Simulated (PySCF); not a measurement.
# FeCl₃−: ligand-field states, part 2 of 2

PySCF 2.14.0. Atoms count from 0. The steps go on from the part before.

### 5 Ligand-field states: state-averaged CASSCF (pyramidal angle at 105°) in water

Job settings and geometry (Å):

```
{"job": {"kind": "lf", "basis": {"metal": "x2c-TZVPall", "ligand": "x2c-SVPall"}, "nevpt": true, "solvent": "water", "reuse": true}, "charge": -1, "metal": "Fe", "open_shell": "d6"}
Fe     0.000000     0.000000     0.000000
Cl     2.231289     0.000000    -0.597872
Cl    -1.115644     1.932353    -0.597872
Cl    -1.115644    -1.932353    -0.597872
```

With the program's defaults for keys left out, this is: state-averaged CASSCF of the metal d shell, SC-NEVPT2 on the averaged canonical orbitals, state-interaction spin-orbit coupling.

Output:

```text
basis functions 102, electrons 78, active (6e, 5o)
start from the orbitals of the previous structure
stage 1: DIIS on the effective Fock matrix, level shift 0.30
cycle   1  E = -2653.5525333843  dE = -2.654e+03  max|g| = 6.899e-01
cycle   2  E = -2653.7624974673  dE = -2.100e-01  max|g| = 1.851e-01
cycle   3  E = -2653.7846562528  dE = -2.216e-02  max|g| = 7.264e-02
cycle   4  E = -2653.7486870396  dE =  3.597e-02  max|g| = 1.305e-01
cycle   5  E = -2653.6878464587  dE =  6.084e-02  max|g| = 2.001e-01
cycle   6  E = -2653.5124952890  dE =  1.754e-01  max|g| = 3.678e-01
cycle   7  E = -2653.3806782083  dE =  1.318e-01  max|g| = 4.575e-01
cycle   8  E = -2653.1421387105  dE =  2.385e-01  max|g| = 5.920e-01
cycle   9  E = -2652.7673128048  dE =  3.748e-01  max|g| = 7.258e-01
cycle  10  E = -2652.1676343112  dE =  5.997e-01  max|g| = 9.309e-01
cycle  11  E = -2651.4674428220  dE =  7.002e-01  max|g| = 1.170e+00
cycle  12  E = -2650.7149463022  dE =  7.525e-01  max|g| = 1.407e+00
cycle  13  E = -2650.0535292941  dE =  6.614e-01  max|g| = 1.613e+00
cycle  14  E = -2649.0829232388  dE =  9.706e-01  max|g| = 1.846e+00
cycle  15  E = -2649.8438040249  dE = -7.609e-01  max|g| = 1.637e+00
stage 2: quasi-Newton rotations from the point of smallest gradient
cycle  17  E = -2653.7980241975  dE = -1.337e-02  max|g| = 1.977e-02
cycle  18  E = -2653.7986991193  dE = -6.749e-04  max|g| = 2.558e-02
cycle  19  E = -2653.7989223113  dE = -2.232e-04  max|g| = 4.373e-03
cycle  20  E = -2653.7989344622  dE = -1.215e-05  max|g| = 5.576e-04
cycle  21  E = -2653.7989349551  dE = -4.929e-07  max|g| = 1.726e-04
cycle  22  E = -2653.7989350055  dE = -5.034e-08  max|g| = 2.965e-05
cycle  23  E = -2653.7989350077  dE = -2.281e-09  max|g| = 7.676e-06
converged average energy = -2653.7989350077

 mult deg   label        CASSCF/cm-1   NEVPT2/cm-1
   5   1   5A1                 0.0           0.0
   5   2   5E                978.3        1284.0
   5   2   5E               4780.2        6033.7
   3   2   3E              21215.9       19737.6
   3   1   3A2             21561.5       19838.1
   3   2   3E              21715.2       20549.1
   3   1   3A1             22412.6       21369.8
   3   2   3E              22798.0       21601.8
   3   2   3E              24681.9       22190.8
   3   2   3E              23527.1       22660.4
   3   1   3A2             23731.3       22882.0
   3   1   3A2             25094.9       22889.3
   3   2   3E              25683.0       23701.6
   3   1   3A1             26098.9       23901.7
   3   1   3A2             26851.0       24707.8
   3   2   3E              27168.7       25173.6
   3   1   3A2             27368.0       25687.3
   3   1   3A1             27904.2       25846.6
   3   2   3E              28562.5       26985.8
   1   1   1A1             30700.5       28290.5
   3   2   3E              29577.9       28461.7
   1   1   1A2             31041.3       29113.6
   3   1   3A2             30175.6       29179.3
   3   1   3A1             30290.9       29354.6
   3   2   3E              30627.3       29621.0
   1   2   1E              31904.6       30085.7
   1   1   1A1             32480.4       30525.1
   1   2   1E              32547.6       30902.1
   1   2   1E              33607.7       32076.4
   1   2   1E              33927.7       32264.8
   1   1   1A1             33977.3       32519.4
   1   1   1A2             33953.9       32855.4
   3   2   3E              36488.4       33345.4
   1   1   1A1             35650.0       34625.1
   3   2   3E              37548.5       34723.1
   1   2   1E              35886.1       34906.6
   3   1   3A1             37735.9       34920.1
   1   1   1A2             36453.9       34982.4
   1   2   1E              36341.8       35110.3
   1   2   1E              41366.4       35275.5
   1   1   1A1             37339.6       35919.0
   1   2   1E              37248.7       36022.8
   1   1   1A1             40797.6       37478.7
   1   2   1E              44618.7       39334.3
   1   1   1A2             47270.9       41285.0
   1   1   1A1             46168.7       41415.4
   1   1   1A1             47460.9       41718.5
   1   2   1E              50841.9       45733.9
   1   2   1E              52421.9       47788.1
   1   1   1A2             52820.5       48302.2
   3   1   3A2             56730.1       49557.0
   3   1   3A1             56854.4       49783.0
   3   2   3E              57812.0       50351.4
   3   1   3A2             58957.5       51550.0
   3   2   3E              59905.2       53392.7
   3   2   3E              63339.8       57303.5
   1   2   1E              65803.8       58209.2
   1   1   1A1             66369.3       59020.8
   3   1   3A2             65011.4       59281.0
   1   1   1A2             67236.1       60340.3

spin-orbit levels / cm-1
      0.00  x1  5A1 0.93 5E 0.07
     18.13  x1  5A1 0.94 5E 0.06
     18.14  x1  5A1 0.94 5E 0.06
     75.21  x2  5A1 0.96 5E 0.04
   1219.94  x1  5E 1.00
   1220.02  x1  5E 1.00
   1347.88  x2  5E 0.96 5A1 0.04
   1439.28  x1  5E 0.97
   1439.65  x1  5E 0.97
   1484.42  x1  5E 1.00
   1584.68  x1  5E 0.93 5A1 0.07
   1615.07  x1  5E 0.96 5A1 0.04
   1615.09  x1  5E 0.96 5A1 0.04
   5791.01  x2  5E 1.00
   5982.15  x1  5E 1.00
   5983.24  x1  5E 1.00
   6165.37  x1  5E 1.00
   6166.22  x1  5E 1.00
   6341.29  x2  5E 1.00
   6509.96  x1  5E 1.00
   6510.01  x1  5E 1.00
  19635.14  x1  3E 0.63 3A2 0.37
  19686.70  x1  3E 0.63 3A2 0.34
  19687.15  x1  3E 0.63 3A2 0.34
  19794.12  x1  3E 0.98
  19806.21  x2  3E 0.93 3E 0.05
  20007.92  x1  3A2 0.57 3E 0.35 3E 0.04
  20037.47  x1  3A2 0.61 3E 0.33 3E 0.04
  20037.79  x1  3A2 0.61 3E 0.33 3E 0.04
  20617.07  x1  3E 0.92 3A1 0.06
```

It took 4.8 s on 1 thread of Arm Neoverse V2, shared host; peak memory 0.26 GiB.

In short:

```tsv
quantity	value
spin-orbit constant ζ	395 cm⁻¹
```

Powder susceptibility:

```tsv
T (K)	χT (cm³ K/mol)	μ(eff)
2	0.639	2.26
20	3.428	5.24
100	3.914	5.59
300	4.019	5.67
```

### 6 Ligand-field states: state-averaged CASSCF (pyramidal angle at 110°) in water

Job settings and geometry (Å):

```
{"job": {"kind": "lf", "basis": {"metal": "x2c-TZVPall", "ligand": "x2c-SVPall"}, "nevpt": true, "solvent": "water", "reuse": true}, "charge": -1, "metal": "Fe", "open_shell": "d6"}
Fe     0.000000     0.000000     0.000000
Cl     2.170690     0.000000    -0.790067
Cl    -1.085345     1.879873    -0.790067
Cl    -1.085345    -1.879873    -0.790067
```

Level: state-averaged CASSCF of the metal d shell, SC-NEVPT2 on the averaged canonical orbitals, state-interaction spin-orbit coupling.

Output:

```text
basis functions 102, electrons 78, active (6e, 5o)
start from the orbitals of the previous structure
stage 1: DIIS on the effective Fock matrix, level shift 0.30
cycle   1  E = -2653.5411479882  dE = -2.654e+03  max|g| = 6.328e-01
cycle   2  E = -2653.7561206310  dE = -2.150e-01  max|g| = 1.897e-01
cycle   3  E = -2653.7781366996  dE = -2.202e-02  max|g| = 7.754e-02
cycle   4  E = -2653.7438025530  dE =  3.433e-02  max|g| = 1.014e-01
cycle   5  E = -2653.6903359351  dE =  5.347e-02  max|g| = 1.637e-01
cycle   6  E = -2653.5363558971  dE =  1.540e-01  max|g| = 2.961e-01
cycle   7  E = -2653.4173062304  dE =  1.190e-01  max|g| = 3.912e-01
cycle   8  E = -2653.1895524500  dE =  2.278e-01  max|g| = 5.367e-01
cycle   9  E = -2652.8267556836  dE =  3.628e-01  max|g| = 6.827e-01
cycle  10  E = -2652.2190834047  dE =  6.077e-01  max|g| = 8.866e-01
cycle  11  E = -2651.4726910523  dE =  7.464e-01  max|g| = 1.158e+00
cycle  12  E = -2650.7247924982  dE =  7.479e-01  max|g| = 1.393e+00
cycle  13  E = -2650.3162343149  dE =  4.086e-01  max|g| = 1.502e+00
cycle  14  E = -2649.2321744880  dE =  1.084e+00  max|g| = 1.889e+00
cycle  15  E = -2649.2639103365  dE = -3.174e-02  max|g| = 1.779e+00
stage 2: quasi-Newton rotations from the point of smallest gradient
cycle  17  E = -2653.7917343310  dE = -1.360e-02  max|g| = 2.071e-02
cycle  18  E = -2653.7924077906  dE = -6.735e-04  max|g| = 2.738e-02
cycle  19  E = -2653.7926682399  dE = -2.604e-04  max|g| = 3.721e-03
cycle  20  E = -2653.7926787362  dE = -1.050e-05  max|g| = 5.798e-04
cycle  21  E = -2653.7926792681  dE = -5.319e-07  max|g| = 1.747e-04
cycle  22  E = -2653.7926793209  dE = -5.278e-08  max|g| = 2.891e-05
cycle  23  E = -2653.7926793234  dE = -2.517e-09  max|g| = 9.052e-06
converged average energy = -2653.7926793234

 mult deg   label        CASSCF/cm-1   NEVPT2/cm-1
   5   1   5A1                 0.0           0.0
   5   2   5E                941.0        1197.0
   5   2   5E               4406.5        5601.9
   3   2   3E              20853.1       19062.0
   3   1   3A2             21111.2       19160.2
   3   2   3E              21447.4       20182.7
   3   1   3A1             22348.1       21384.1
   3   2   3E              22688.3       21417.8
   3   2   3E              24586.9       22122.8
   3   1   3A2             23537.1       22401.1
   3   2   3E              23476.7       22587.7
   3   1   3A1             25673.4       23317.2
   3   1   3A2             25267.3       23490.0
   3   1   3A2             26519.1       24339.1
   3   2   3E              26074.6       24415.1
   3   1   3A2             27337.9       25663.4
   3   2   3E              27497.4       25732.3
   3   1   3A1             27797.0       25734.0
   3   2   3E              27945.9       26203.1
   1   1   1A1             29901.3       26965.5
   3   2   3E              29248.3       28027.5
   1   1   1A2             30633.5       28487.4
   3   1   3A2             30214.7       29157.7
   1   2   1E              31382.0       29158.4
   3   1   3A1             30272.1       29301.9
   3   2   3E              30445.3       29390.1
   1   1   1A1             32234.7       30459.6
   1   2   1E              32255.9       30639.1
   1   2   1E              33584.2       31925.4
   1   2   1E              33861.0       32326.0
   1   1   1A1             33931.5       32410.5
   3   2   3E              36121.9       32867.8
   1   1   1A2             33971.4       32873.7
   1   1   1A1             35404.2       34270.9
   3   1   3A1             37248.0       34290.4
   3   2   3E              37486.8       34640.5
   1   2   1E              35703.3       34646.5
   1   1   1A2             36244.4       34901.9
   1   2   1E              36293.3       35139.9
   1   2   1E              41365.6       35317.7
   1   1   1A1             37518.4       36177.7
   1   2   1E              37410.2       36265.4
   1   1   1A1             40985.1       37883.9
   1   2   1E              44790.0       39563.7
   1   1   1A1             45444.6       40683.8
   1   1   1A2             47521.2       41580.0
   1   1   1A1             47718.6       41908.8
   1   2   1E              50626.0       45494.1
   1   2   1E              52075.8       47391.7
   1   1   1A2             52305.3       47667.2
   3   1   3A2             56826.7       49606.6
   3   1   3A1             57068.6       50032.8
   3   2   3E              57822.5       50326.2
   3   1   3A2             58784.8       51386.6
   3   2   3E              59745.0       53193.6
   3   2   3E              62540.6       56287.8
   1   2   1E              65350.0       57629.3
   3   1   3A2             64271.5       58318.2
   1   1   1A1             65844.8       58342.7
   1   1   1A2             67175.1       60223.9

spin-orbit levels / cm-1
      0.00  x1  5A1 0.92 5E 0.08
     18.62  x1  5A1 0.93 5E 0.07
     18.64  x1  5A1 0.93 5E 0.07
     77.45  x2  5A1 0.96 5E 0.04
   1161.32  x1  5E 1.00
   1161.56  x1  5E 1.00
   1278.39  x2  5E 0.96 5A1 0.04
   1353.64  x1  5E 0.97
   1353.96  x1  5E 0.97
   1385.14  x1  5E 1.00
   1487.58  x1  5E 0.92 5A1 0.08
   1500.86  x1  5E 0.95 5A1 0.04
   1500.89  x1  5E 0.95 5A1 0.04
   5397.38  x2  5E 1.00
   5570.06  x1  5E 1.00
   5572.40  x1  5E 1.00
   5738.74  x1  5E 1.00
   5738.99  x1  5E 1.00
   5900.79  x2  5E 1.00
   6057.47  x1  5E 1.00
   6057.49  x1  5E 1.00
  18964.44  x1  3E 0.59 3A2 0.41
  19005.62  x1  3E 0.62 3A2 0.36
  19005.80  x1  3E 0.62 3A2 0.36
  19110.42  x2  3E 0.96
  19183.73  x1  3E 0.99
  19394.92  x1  3A2 0.57 3E 0.39
  19409.47  x1  3A2 0.62 3E 0.36
  19409.51  x1  3A2 0.62 3E 0.36
  20255.48  x1  3E 0.96
```

It took 4.8 s on 1 thread of Arm Neoverse V2, shared host; peak memory 0.27 GiB.

In short:

```tsv
quantity	value
spin-orbit constant ζ	396 cm⁻¹
```

Powder susceptibility:

```tsv
T (K)	χT (cm³ K/mol)	μ(eff)
2	0.626	2.24
20	3.428	5.24
100	3.934	5.61
300	4.040	5.68
```

### 7 Ligand field across the series

From the NEVPT2 states (cm⁻¹; the spread is that of the fitted one-electron ligand-field levels):

```tsv
step	setting	ground state	next state	orbital spread	Racah B	ζ	μ(eff), 300 K
2	as given	5A1'	5E'' at 1387	5818	942	395	5.65
3	pyramidal angle at 95	5A1	5E at 1376	5731	942	395	5.65
4	pyramidal angle at 100	5A1	5E at 1342	5526	940	395	5.66
5	pyramidal angle at 105	5A1	5E at 1284	5238	938	395	5.67
6	pyramidal angle at 110	5A1	5E at 1197	4900	936	396	5.68
```

### 8 Summary of results

This closing draws on all 2 parts.

```
                                                         quantity       value
   spin-orbit constant ζ (step 2, state-averaged CASSCF in water)    395 cm⁻¹
ground multiplicity, μ(eff) at 300 K (step 2, 3 donors at 2.31 Å)  5, 5.65 μB
ground multiplicity, μ(eff) at 300 K (step 3, 3 donors at 2.31 Å)  5, 5.65 μB
ground multiplicity, μ(eff) at 300 K (step 4, 3 donors at 2.31 Å)  5, 5.66 μB
ground multiplicity, μ(eff) at 300 K (step 5, 3 donors at 2.31 Å)  5, 5.67 μB
ground multiplicity, μ(eff) at 300 K (step 6, 3 donors at 2.31 Å)  5, 5.68 μB
```

In words: In step 2, χT goes from 0.66 at 2 K to 3.99 cm³ K/mol at 300 K, as higher levels fill or mix in. The spread of the ligand-field levels runs from 4900 cm⁻¹ (pyramidal angle at 110) to 5818 cm⁻¹ (as given); μ(eff) at 300 K: 5.65 to 5.68 μB.
